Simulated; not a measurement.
# Si63B defect cell: levels of theory, part 2 of 4

Aim: for Si63B defect cell, compare levels of theory.

DFT LDA, scalar-relativistic, plane waves, PAW, and further levels as typed in the inputs. The steps go on from the part before.

### 3 Relaxing cell and atoms: PBE

Against the reference cell of the series, the lattice is replaced; atoms are rattled by 0.01 Å.

The input, input.yaml:

```yaml
crystal:
  lattice:
    - [10.9394, 0.0, 0.0]
    - [0.0, 10.9394, 0.0]
    - [0.0, 0.0, 10.9394]
  atoms:
    - { symbol: B, position: [0.0004033379, -0.0003024573, 0.0022220334] }
    - { symbol: Si, position: [-0.0002304442, 0.2501001973, 0.2514465886] }
    - { symbol: Si, position: [0.2491688462, -0.000540831, 0.2501714932] }
    - { symbol: Si, position: [0.249698457, 0.2489096618, -0.0001872831] }
    - { symbol: Si, position: [0.1246719848, 0.1255516496, 0.123478172] }
    - { symbol: Si, position: [0.1243599475, 0.3760525175, 0.3766978363] }
    - { symbol: Si, position: [0.3736185901, 0.1255894725, 0.3741035999] }
    - { symbol: Si, position: [0.3742167275, 0.3742029918, 0.1246137741] }
    - { symbol: Si, position: [0.0009108725, 0.0006512435, 0.5000540653] }
    - { symbol: Si, position: [-0.0003321123, 0.2500030064, 0.7499031661] }
    - { symbol: Si, position: [0.2507249514, -0.0005773366, 0.7499943371] }
    - { symbol: Si, position: [0.2499076114, 0.2499521837, 0.5002278166] }
    - { symbol: Si, position: [0.1251806864, 0.126220221, 0.6249205847] }
    - { symbol: Si, position: [0.1264274387, 0.3747204115, 0.8745632929] }
    - { symbol: Si, position: [0.3750920875, 0.1253249159, 0.87524646] }
    - { symbol: Si, position: [0.3761810185, 0.3760415041, 0.6254519813] }
    - { symbol: Si, position: [-0.000307454, 0.4999080257, 0.0012920252] }
    - { symbol: Si, position: [0.0002022543, 0.748801787, 0.2493696499] }
    - { symbol: Si, position: [0.2494720796, 0.5010532614, 0.2499020385] }
    - { symbol: Si, position: [0.2520660244, 0.7506002335, 0.0001140893] }
    - { symbol: Si, position: [0.1246017113, 0.6258886953, 0.1247799595] }
    - { symbol: Si, position: [0.1242466466, 0.8755193454, 0.3750116627] }
    - { symbol: Si, position: [0.3760869524, 0.6249327264, 0.3723858823] }
    - { symbol: Si, position: [0.3757215811, 0.8732835065, 0.1264066184] }
    - { symbol: Si, position: [0.0016649585, 0.4996096391, 0.4989353146] }
    - { symbol: Si, position: [-0.001277103, 0.7507977171, 0.7498152383] }
    - { symbol: Si, position: [0.2494530231, 0.4997774835, 0.7519091675] }
    - { symbol: Si, position: [0.2503171283, 0.7506816891, 0.5007101921] }
    - { symbol: Si, position: [0.1259309662, 0.6259702099, 0.6243505435] }
    - { symbol: Si, position: [0.124803291, 0.8743045685, 0.8743499066] }
    - { symbol: Si, position: [0.3760434829, 0.6245413317, 0.8749276456] }
    - { symbol: Si, position: [0.3743666688, 0.8744575546, 0.6257205495] }
    - { symbol: Si, position: [0.4995928205, -0.000440719, 0.0004511743] }
    - { symbol: Si, position: [0.5004575089, 0.2507243748, 0.2501561004] }
    - { symbol: Si, position: [0.7483968583, 0.000576171, 0.2504555361] }
    - { symbol: Si, position: [0.750930707, 0.2492262203, 0.0023043381] }
    - { symbol: Si, position: [0.6238734427, 0.1256645275, 0.1250420089] }
    - { symbol: Si, position: [0.6245546989, 0.3757460486, 0.3747427372] }
    - { symbol: Si, position: [0.8728649452, 0.1239329593, 0.3754183576] }
    - { symbol: Si, position: [0.8770457846, 0.3736459411, 0.1249845098] }
    - { symbol: Si, position: [0.5013261546, 0.0005547565, 0.4996566349] }
    - { symbol: Si, position: [0.4987001805, 0.2483718017, 0.7493163192] }
    - { symbol: Si, position: [0.7496632269, -0.0020559794, 0.7484517661] }
    - { symbol: Si, position: [0.7502775732, 0.2496261291, 0.499309989] }
    - { symbol: Si, position: [0.6246274758, 0.1242571578, 0.6258478675] }
    - { symbol: Si, position: [0.6264991262, 0.3768955478, 0.8756488453] }
    - { symbol: Si, position: [0.8756829923, 0.126337455, 0.8765891629] }
    - { symbol: Si, position: [0.8763393832, 0.3761081809, 0.6244198471] }
    - { symbol: Si, position: [0.4985376725, 0.500801829, -8.57748e-05] }
    - { symbol: Si, position: [0.4999491096, 0.7491869566, 0.2488107653] }
    - { symbol: Si, position: [0.7512817583, 0.5004251613, 0.249026425] }
    - { symbol: Si, position: [0.750356894, 0.7502793573, 0.0004770367] }
    - { symbol: Si, position: [0.627041493, 0.6249682779, 0.123830262] }
    - { symbol: Si, position: [0.6250334046, 0.874409148, 0.3755014606] }
    - { symbol: Si, position: [0.8751924625, 0.6253167466, 0.3744816433] }
    - { symbol: Si, position: [0.8753781549, 0.8745335612, 0.1254728407] }
    - { symbol: Si, position: [0.4997248431, 0.4989776346, 0.5004557139] }
    - { symbol: Si, position: [0.4993545406, 0.7513198906, 0.7504049182] }
    - { symbol: Si, position: [0.7504275419, 0.500092642, 0.7499457448] }
    - { symbol: Si, position: [0.7478182553, 0.751117219, 0.4992559811] }
    - { symbol: Si, position: [0.6258741447, 0.6244163203, 0.6248691643] }
    - { symbol: Si, position: [0.624795062, 0.8740506835, 0.8748430361] }
    - { symbol: Si, position: [0.8754354409, 0.6246213885, 0.8738444674] }
    - { symbol: Si, position: [0.8744760082, 0.8752283647, 0.6260486883] }
scf:
  occupations: { method: gaussian, width: 0.1 }
output:
  forces: true
  stress: false
  eigenvalues: true
hamiltonian:
  xc: pbe
relax:
  f_tol: 0.01
  max_steps: 80
  cell: { stress_tol: 0.05, fix: [shape] }
kpoints:
  mp_grid: { grid: [2, 2, 2], shift: [0.5, 0.5, 0.5] }
```

On the command line:

```
dft run input.yaml --threads 8 --pin off --max-ram 20480MiB --backend cpu --events-out ev --progress --plain --runs-dir out
```

Output:

```text
Warning: RAYON_NUM_THREADS=8 ignored (pool sized by the plan → 8); use --threads N
Engine: dft, aarch64-unknown-linux-gnu
Pseudopotentials: kind: paw
Pseudopotential: B, paw, valence charge 3, recommended cutoff 420 eV (normal), B.paw
Pseudopotential: Si, paw, valence charge 4, recommended cutoff 420 eV (normal), Si.paw
Functional definition: PBE
  parameter kappa = 0.804
  parameter beta = 0.06672455060314922
  exchange = pbe_x(kappa = kappa, mu = beta*pi^2/3)
  correlation = pbe_c(beta = beta)
Crystal: 64 atoms, lattice volume = 1309.123 Å³
Basis set: ecut = 420 eV, 25677 PW (Γ), exchange–correlation on 150×150×150 points (8 copies of the dense FFT grid, shifted against one another)
Bands: 192, of which v1, the nominal top of the filled ones, is band 128 counted from 1 (127 counted from 0)
Symmetry: 1 space group operations
Space group: P1 (ITA 1), of the structure as read, at distance tolerance 1.1e-4 Å
k-points: 4 of 8 (time reversal used)
Non-local potential: B, projectors of the file, l = 0: 2, l = 1: 2, l = 2: 1
Non-local potential: Si, projectors of the file, l = 0: 2, l = 1: 2, l = 2: 2
PAW form: soft (Blöchl's): semilocal exchange-correlation on the pseudo side does not see the compensation charge
PAW one-centre angular grid: B, 110 points (default); XC on 64 Gauss nodes
PAW one-centre angular grid: Si, 110 points (default); XC on 64 Gauss nodes
Initial density: superposition of atomic densities (neutral atoms: chi_scale 0, normalization atom), corrected by the library's trained network
Initial wavefunctions: pseudopotential atomic-orbital guess
Functional: x = pbe(κ = 0.804, μ = 0.2195149727645171), c = pbe(β = 0.06672455060314922)
SCF iter   1: F=—  HF=-40209.465629 eV  |F-HF|=—  |Δ(HF+E_count)|=         —  Δρ=1.55e-3  dr2=3.46e-2  ethr=1.77e-3  ⟨swp⟩=9.2  Hψ=4281  notcnv=0
preconditioner: auto → Resta (q_TF=auto, 2.077 Å⁻¹)  ε∞=5.5  [insulator: Δε(μ)=1.111 eV  Ē_g=7.765 eV  σ=0.100 eV  W_gap=0.68  n_scr=202 (ndim 8)  ℏωp=16.4 eV  f_vac=0.000  D(μ)=17.62/eV (n_scr^D=80)  ε∞_Penn≈5.5]
SCF iter   2: F=—  HF=-40209.471014 eV  |F-HF|=—  |Δ(HF+E_count)|=   5.38e-3  Δρ=8.19e-4  dr2=8.15e-3  ethr=1.36e-5  ⟨swp⟩=2.0  Hψ=1172  notcnv=0
SCF iter   3: F=—  HF=-40209.472696 eV  |F-HF|=—  |Δ(HF+E_count)|=   1.68e-3  Δρ=2.39e-4  dr2=2.89e-3  ethr=3.20e-6  ⟨swp⟩=2.0  Hψ=868  notcnv=0
SCF iter   4: F=—  HF=-40209.472473 eV  |F-HF|=—  |Δ(HF+E_count)|=   2.23e-4  Δρ=7.70e-5  dr2=1.46e-4  ethr=1.13e-6  ⟨swp⟩=2.0  Hψ=840  notcnv=0
SCF iter   5: F=—  HF=-40209.472552 eV  |F-HF|=—  |Δ(HF+E_count)|=   7.87e-5  Δρ=2.65e-5  dr2=1.47e-5  ethr=5.73e-8  ⟨swp⟩=2.0  Hψ=928  notcnv=0
SCF iter   6: F=—  HF=-40209.471798 eV  |F-HF|=—  |Δ(HF+E_count)|=   7.54e-4  Δρ=8.61e-6  dr2=1.96e-6  ethr=5.76e-9  ⟨swp⟩=2.0  Hψ=1052  notcnv=0
SCF iter   7: F=-40209.471798 eV  HF=-40209.471798 eV  |F-HF|=2.22e-8  |Δ(HF+E_count)|=   3.41e-7  Δρ=1.97e-6  dr2=7.05e-8  ethr=3.92e-11  ⟨swp⟩=11.5  Hψ=4827  notcnv=0
SCF 1 converged in 7 iterations: F = -40209.471798 eV  dr2 = 7.05e-8
relax step   1: F+E_penalty+E_count = -40209.47179800 eV  Δ(F+E_penalty+E_count) = +0.000e0 eV  max|allowed force component| = 1.457e0 eV/Å  Δτ_max = 0.0000 Å  P = -0.746 GPa  Ω = 1309.123 Å³  fix = [alpha, beta, gamma, b/a, c/a]  reactions: b/a +0.012, c/a -0.002 GPa; alpha +0.104, beta +0.069, gamma -0.045 GPa/rad  (7 SCF iters, dr2 threshold 1.00e-7 eV, accepted)
[... 14 lines left out ...]
relax step   2: F+E_penalty+E_count = -40210.81617081 eV  Δ(F+E_penalty+E_count) = -1.344e0 eV  max|allowed force component| = 5.314e-1 eV/Å  Δτ_max = 0.1984 Å  P = -0.205 GPa  Ω = 1295.374 Å³  energy of the carried Pulay correction = +1.937e-3 eV  fix = [alpha, beta, gamma, b/a, c/a]  reactions: b/a +0.002, c/a -0.001 GPa; alpha +0.051, beta +0.033, gamma -0.046 GPa/rad  (6 SCF iters, dr2 threshold 6.40e-6 eV, accepted)
[... 21 lines left out ...]
relax step   4: F+E_penalty+E_count = -40210.98816229 eV  Δ(F+E_penalty+E_count) = -6.991e-2 eV  max|allowed force component| = 1.398e-2 eV/Å  Δτ_max = 0.0561 Å  P = -0.003 GPa  Ω = 1291.061 Å³  energy of the carried Pulay correction = +2.549e-3 eV  fix = [alpha, beta, gamma, b/a, c/a]  reactions: b/a -0.000, c/a +0.000 GPa; alpha +0.003, beta +0.003, gamma +0.002 GPa/rad  (5 SCF iters, dr2 threshold 6.40e-6 eV, accepted)
[... 18 lines left out ...]
relax step   6: F+E_penalty+E_count = -40210.98608827 eV  Δ(F+E_penalty+E_count) = +2.171e-3 eV  max|allowed force component| = 1.586e-3 eV/Å  Δτ_max = 0.0000 Å  P = -0.004 GPa  Ω = 1291.012 Å³  fix = [alpha, beta, gamma, b/a, c/a]  reactions: b/a -0.000, c/a -0.000 GPa; alpha +0.001, beta +0.001, gamma +0.000 GPa/rad  stress off target by 3.73e-3 GPa on what of the cell is left free  SCF on the basis re-selected at this cell (its energy is not comparable with the rows above)  (4 SCF iters)
[... 1 line left out ...]
SCF converged after 4 iterations
Free energy (F): -40210.986088 eV
Harris-Foulkes:  -40210.986088 eV  (|F-HF|=1.02e-10)
Internal energy: -40210.896208 eV  (E = F + TS)
E sigma→0 (E₀):  -40210.941148 eV
Entropy (-TS):   -0.089881 eV (-1.404 meV/atom)
Fermi energy:    5.875764 eV
--- Per-component energies (eV) ---
  E_band       = 267.906298
  E_kinetic    = 2570.982725
  E_local      = -1787.478836  (includes V_loc(G=0)·N_el)
  E_nonlocal   = 1642.229358
  E_hartree    = 485.715065
  E_xc         = -3500.571146
  E_vxc        = -2971.900512  (∫ρ·V_xc dr)
  E_paw        = -32382.403340  (= ΣΔE_a)
  E_vpaw       = -157.357077  (= ΣTr[D̂ρ^β])
  E_aug_tail   = 0.000377  (compensation charges beyond the density's cutoff)
  E_ewald      = -7239.370410
  E_smearing   = -0.089881  (= −TS)
  E_closure    = -0.000000  (closes the sum)
  Σ components = -40210.986088   (vs F -40210.986088, Δ=0.00e0)
--- Forces (eV/Å), atoms counted from 1 ---
  atom   1  B      0.00024347     0.00052782     0.00071525
  atom   2  Si     0.00007162    -0.00056253    -0.00085928
  atom   3  Si    -0.00012767     0.00057410    -0.00022388
  atom   4  Si    -0.00045336    -0.00044508     0.00009286
  atom   5  Si     0.00060016     0.00067701     0.00118221
  atom   6  Si     0.00053942    -0.00076163    -0.00068491
  atom   7  Si    -0.00062457     0.00045770    -0.00058553
  atom   8  Si    -0.00061820    -0.00073874     0.00057700
  atom   9  Si     0.00038562     0.00036159    -0.00010415
  atom  10  Si     0.00005651    -0.00038317     0.00060812
  atom  11  Si    -0.00016385    -0.00006601     0.00063550
  atom  12  Si    -0.00008573    -0.00007505     0.00012119
  atom  13  Si    -0.00030378    -0.00037128     0.00005271
  atom  14  Si    -0.00029865    -0.00008194    -0.00028266
  atom  15  Si    -0.00005146    -0.00023842    -0.00014498
  atom  16  Si    -0.00031882    -0.00024734    -0.00027765
  atom  17  Si     0.00022024     0.00012458     0.00008506
  atom  18  Si     0.00019032     0.00059238    -0.00058159
  atom  19  Si     0.00008654     0.00030254     0.00011496
  atom  20  Si    -0.00054092     0.00085635    -0.00009735
  atom  21  Si    -0.00029125    -0.00022683    -0.00007338
  atom  22  Si    -0.00022588     0.00002142     0.00009721
  atom  23  Si    -0.00014487    -0.00022815    -0.00015011
  atom  24  Si    -0.00044774    -0.00011506    -0.00030579
  atom  25  Si     0.00013588     0.00010824    -0.00001486
  atom  26  Si     0.00022126     0.00095584     0.00060427
  atom  27  Si     0.00007655    -0.00003385     0.00049255
  atom  28  Si    -0.00007959     0.00053808     0.00004483
  atom  29  Si     0.00030779     0.00033260     0.00051017
  atom  30  Si     0.00092733    -0.00087524    -0.00109449
  atom  31  Si    -0.00091790     0.00039726    -0.00067857
  atom  32  Si    -0.00086484    -0.00067254     0.00049461
  atom  33  Si     0.00037216     0.00030045     0.00010079
  atom  34  Si     0.00033488    -0.00010803    -0.00003549
  atom  35  Si     0.00090126     0.00029558    -0.00054007
  atom  36  Si     0.00104040    -0.00062480     0.00028074
  atom  37  Si    -0.00023404    -0.00040540    -0.00003165
  atom  38  Si    -0.00010182    -0.00033511    -0.00019396
  atom  39  Si    -0.00017136    -0.00016403     0.00026582
  atom  40  Si    -0.00029359    -0.00026149    -0.00021637
  atom  41  Si     0.00030419     0.00025295    -0.00004660
  atom  42  Si    -0.00003920     0.00001510     0.00017087
  atom  43  Si     0.00069077     0.00057491     0.00024781
  atom  44  Si     0.00037533    -0.00003516    -0.00006001
  atom  45  Si     0.00032525     0.00024958     0.00049786
  atom  46  Si     0.00047380    -0.00095145    -0.00082433
  atom  47  Si    -0.00094083     0.00065554    -0.00158575
  atom  48  Si    -0.00083339    -0.00082340     0.00045257
  atom  49  Si     0.00021437     0.00001794     0.00021023
  atom  50  Si     0.00007332     0.00048602    -0.00014410
  atom  51  Si     0.00048669     0.00009503     0.00000252
  atom  52  Si     0.00065741     0.00062758     0.00002654
  atom  53  Si     0.00020583     0.00008424     0.00069989
  atom  54  Si     0.00039836    -0.00070988    -0.00065912
  atom  55  Si    -0.00078496     0.00031158    -0.00059038
  atom  56  Si    -0.00129805    -0.00118587     0.00103483
  atom  57  Si     0.00028088     0.00010281     0.00031162
  atom  58  Si     0.00050768     0.00060640     0.00027579
  atom  59  Si     0.00059020     0.00039484     0.00035592
  atom  60  Si     0.00021822     0.00037930     0.00020079
  atom  61  Si    -0.00012842    -0.00032056    -0.00007035
  atom  62  Si    -0.00042351    -0.00012181    -0.00028554
  atom  63  Si    -0.00020765    -0.00012869    -0.00004696
  atom  64  Si    -0.00049759     0.00002127    -0.00007323
  max |Σ_I F_I| component: 2.06e-7 eV/Å
--- Stress (GPa, compression-positive) ---
       -0.003723      -0.000478      -0.001073
       -0.000478      -0.003736      -0.001194
       -0.001073      -0.001194      -0.003730
  P = ⅓ Tr σ = -0.0037 GPa (-0.037 kbar)
--- Band table (eV) ---
[... 4 lines left out ...]
--- Relaxed structure (5 steps of the walk, 5 accepted, 1 SCFs on fresh bases) ---
  F+E_penalty+E_count = -40210.98608827 eV   max|allowed force component| = 1.586e-3 eV/Å   (the final SCF, on the basis selected at the relaxed cell)
  cell:  # Å, volume = 1291.0118 Å³
    - [10.888717691762997, 2.2080305184547415e-112, 1.1608335461955157e-113]
    - [2.2080305184547415e-112, 10.888717691762997, 2.2185559175474756e-112]
    - [1.1608335461955157e-113, 2.2185559175474756e-112, 10.888717691762997]
  atoms:
    - { symbol: B, position: [7.47471410228268e-5, 1.115094917388769e-5, 3.511381058394753e-5] }
    - { symbol: Si, position: [0.0016602619086995571, 0.24540529184603577, 0.24544202952078104] }
    - { symbol: Si, position: [0.24546483167330624, 0.001586609166584241, 0.24543315529928036] }
    - { symbol: Si, position: [0.24547296278760228, 0.2454088758145502, 0.0016226235568849985] }
    - { symbol: Si, position: [0.11059747457834262, 0.11053345018349409, 0.11055578330227611] }
    - { symbol: Si, position: [0.12438610994483525, 0.3731102251516869, 0.373141485463279] }
    - { symbol: Si, position: [0.37316515386103233, 0.12432118661052, 0.3731351153240395] }
    - { symbol: Si, position: [0.37316961307652563, 0.3731122614297374, 0.12435263196887787] }
    - { symbol: Si, position: [7.297037571785474e-5, 1.1727876971267366e-5, 0.5000450077519533] }
    - { symbol: Si, position: [-0.001505302932320092, 0.24540849622959454, 0.7546526402229387] }
    - { symbol: Si, position: [0.24546261682716716, -0.0015638578785143686, 0.7546467883400186] }
    - { symbol: Si, position: [0.24977244671683824, 0.2497096631106312, 0.4998883378905147] }
    - { symbol: Si, position: [0.12506130650600938, 0.12500708466816693, 0.6261189517390996] }
    - { symbol: Si, position: [0.1250649910052048, 0.3739375503590839, 0.875061365850855] }
    - { symbol: Si, position: [0.37399692272511786, 0.1249988354797577, 0.8750579645066414] }
    - { symbol: Si, position: [0.3750005724294239, 0.37493046197453916, 0.6251340844043297] }
    - { symbol: Si, position: [7.523533212707406e-5, 0.500013401690033, 4.50433047246637e-5] }
    - { symbol: Si, position: [-0.001506749997598321, 0.7546217795446865, 0.24543806005132449] }
    - { symbol: Si, position: [0.2497624048014471, 0.4998567373757671, 0.24973271312499773] }
    - { symbol: Si, position: [0.2454753652752915, 0.7546199579579708, -0.001532039515791036] }
    - { symbol: Si, position: [0.12506197697663152, 0.6260975500492474, 0.1250293584640595] }
    - { symbol: Si, position: [0.12506220445528127, 0.8750268798462795, 0.3739673468867051] }
    - { symbol: Si, position: [0.37499086379974206, 0.6250969790320117, 0.37495788443134753] }
    - { symbol: Si, position: [0.3740070035945769, 0.8750265323798027, 0.12503706473798692] }
    - { symbol: Si, position: [7.469550501245011e-5, 0.5000158352776851, 0.5000446833356463] }
    - { symbol: Si, position: [0.00165959043945823, 0.7546087398877683, 0.7546520914024981] }
    - { symbol: Si, position: [0.24976855895014316, 0.5001690670052458, 0.7503497905559866] }
    - { symbol: Si, position: [0.24977123121865263, 0.7503203371435155, 0.500199154192003] }
    - { symbol: Si, position: [0.12439104992291626, 0.6269208090942453, 0.6269487139414873] }
    - { symbol: Si, position: [0.11059694124200196, 0.8894915086076575, 0.8895260116603159] }
    - { symbol: Si, position: [0.3731698365439216, 0.6269223414894888, 0.8757352809395761] }
    - { symbol: Si, position: [0.3731701039435468, 0.8757081476664601, 0.6269531330804392] }
    - { symbol: Si, position: [0.5000732271787497, 1.296103207807985e-5, 4.5027942477551475e-5] }
    - { symbol: Si, position: [0.49991383819563495, 0.24970864197674952, 0.24973788047916068] }
    - { symbol: Si, position: [0.7546752116480283, -0.0015666003176573009, 0.24543376816749368] }
    - { symbol: Si, position: [0.7546777394133114, 0.24541732101799696, -0.001533812327609609] }
    - { symbol: Si, position: [0.6261518843591707, 0.12500809133717322, 0.12502901893689894] }
    - { symbol: Si, position: [0.6251597845019726, 0.3749324045680562, 0.3749631317210752] }
    - { symbol: Si, position: [0.8750899425501126, 0.12499774328578545, 0.37396203737558403] }
    - { symbol: Si, position: [0.875096147372823, 0.3739381447981048, 0.1250369477262271] }
    - { symbol: Si, position: [0.5000733410251531, 1.613576453829681e-5, 0.500046452904522] }
    - { symbol: Si, position: [0.5002375449080809, 0.24970247125109524, 0.7503563096389476] }
    - { symbol: Si, position: [0.754683578499457, 0.001586749834630511, 0.7546561653531453] }
    - { symbol: Si, position: [0.7503852826994515, 0.24970549846576218, 0.5002002510456309] }
    - { symbol: Si, position: [0.6269899348151043, 0.12432261909048274, 0.6269542181966086] }
    - { symbol: Si, position: [0.6269802122662629, 0.3731156338342803, 0.8757393454820288] }
    - { symbol: Si, position: [0.889554042476123, 0.11053855518964027, 0.8895327670465415] }
    - { symbol: Si, position: [0.8757691615177196, 0.37311021669108774, 0.6269527014798445] }
    - { symbol: Si, position: [0.5000741913192699, 0.5000207892473375, 4.561678291556981e-5] }
    - { symbol: Si, position: [0.5002378401012566, 0.750317261306204, 0.2497415429775303] }
    - { symbol: Si, position: [0.7503808826856568, 0.5001703804886971, 0.24973631804884913] }
    - { symbol: Si, position: [0.7546881776776516, 0.7546204855546751, 0.0016234642113655492] }
    - { symbol: Si, position: [0.6269899830592032, 0.6269274428641263, 0.12435150288443945] }
    - { symbol: Si, position: [0.6269847034616304, 0.8757082758156434, 0.37314253712974643] }
    - { symbol: Si, position: [0.875767590288747, 0.6269232845031011, 0.37313685624901083] }
    - { symbol: Si, position: [0.8895620353971008, 0.8895014486142849, 0.11056136976334326] }
    - { symbol: Si, position: [0.5000733956679346, 0.5000157066328191, 0.5000424737772008] }
    - { symbol: Si, position: [0.4999160875423213, 0.7503209696822234, 0.7503529022016932] }
    - { symbol: Si, position: [0.7503757202202251, 0.49985629433554624, 0.7503467894099073] }
    - { symbol: Si, position: [0.7503879236307016, 0.7503240951627101, 0.4998887448023069] }
    - { symbol: Si, position: [0.6251589776538775, 0.6251051190941858, 0.6251255585154185] }
    - { symbol: Si, position: [0.626156085794009, 0.8750267611152854, 0.8750643448094612] }
    - { symbol: Si, position: [0.8750896419866366, 0.6260872610272706, 0.8750569795195465] }
    - { symbol: Si, position: [0.8750997767589425, 0.8750251002162057, 0.6261293874030246] }
```

Run time: 3 min. Hardware: 8 threads of Arm Neoverse V2, shared host; peak memory 4.4 GiB.

The steps of the relaxation:

```csv
step,energy from step 1 (eV/cell),largest force component (eV/Å),pressure (GPa),volume (Å³)
1,0.0000,1.4572,-0.75,1309.12
2,-1.3444,0.5314,-0.20,1295.37
3,-1.4465,0.4451,0.14,1288.52
4,-1.5164,0.0140,0.00,1291.06
5,-1.5165,0.0015,0.00,1291.01
6,-1.5143,0.0016,0.00,1291.01
```

Step 1 is the start. Step 6 repeats the geometry before it on a plane-wave basis chosen anew for that cell, so its energy need not be comparable with the rows above.

|  | before | after | change |
| --- | --- | --- | --- |
| a (Å) | 10.939 | 10.889 | -0.5 % |
| b (Å) | 10.939 | 10.889 | -0.5 % |
| c (Å) | 10.939 | 10.889 | -0.5 % |
| volume (Å³/atom) | 20.46 | 20.17 | -1.4 % |
| shortest distance (Å) | 2.327 | 2.084 | -10.4 % |
| space group (0.01 Å) | P1 | P-43m | changed |

(Part 2 of 4 ends here.)
